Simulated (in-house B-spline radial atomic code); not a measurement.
# Cn⁶⁺: ionisation energy by several methods

One table from this session's results is given with a row withheld; the runs are named, their logs left out.

The numbers are computed with in-house B-spline radial atomic code version 1 (non-relativistic, several functionals, spin-polarised; spherical all-electron atom at the radial basis limit), except any that are marked as measured or tabulated.

## What is computed

* element: copernicium (Z = 112)
* charge: +6
* electrons: 106
* configuration: [Rn] 5f14 6d5 7s1
* nucleus: point

The outer shells:

[Rn] 5f14 6d5 7s1
```
[Rn] core
5f [↑↓][↑↓][↑↓][↑↓][↑↓][↑↓][↑↓]
6d [↑ ][↑ ][↑ ][↑ ][↑ ]
7s [↑ ]
```

Where spins are not typed, each open shell is filled with up spins first.

The configuration is taken from the isoelectronic series, and need not be the lowest at this charge.

The first run:

Settings of the run:

```ini
Z = 112
electrons = 106.0
configuration = [Rn] 5f14 6d5 7s1
hamiltonian = nr
method = camb3lyp
spin_polarised = True
```

Among the steps run: CAM-B3LYP, a range-separated hybrid; M06-L, a meta-GGA; ωB97X, a range-separated hybrid; PBE, a GGA; revTPSS, a meta-GGA; PBE0, a global hybrid.

One of the session's tables, all rows but one given; the rest of the session is left out.

| method | ΔSCF (eV) |
| --- | --- |
| PBE | 66.439 |
| M06-L | 64.368 |
| revTPSS | 65.787 |
| PBE0 | ? |
| CAM-B3LYP | 66.059 |
| ωB97X | 64.961 |

**Question.** Estimate the row for PBE0.

As computed: ΔSCF (eV): 66.006. In the column «ΔSCF (eV)» it lies between revTPSS (65.787) and CAM-B3LYP (66.059).

To keep in mind: Meta-GGA runs start from a PBE run whose iterations are not counted. Relativistic terms that a run leaves out are large in so heavy an atom.

Run times: 6 timed runs behind this took 0.19 to 2.4 s of wall time each (median 0.4 s), on one thread (processor not recorded).
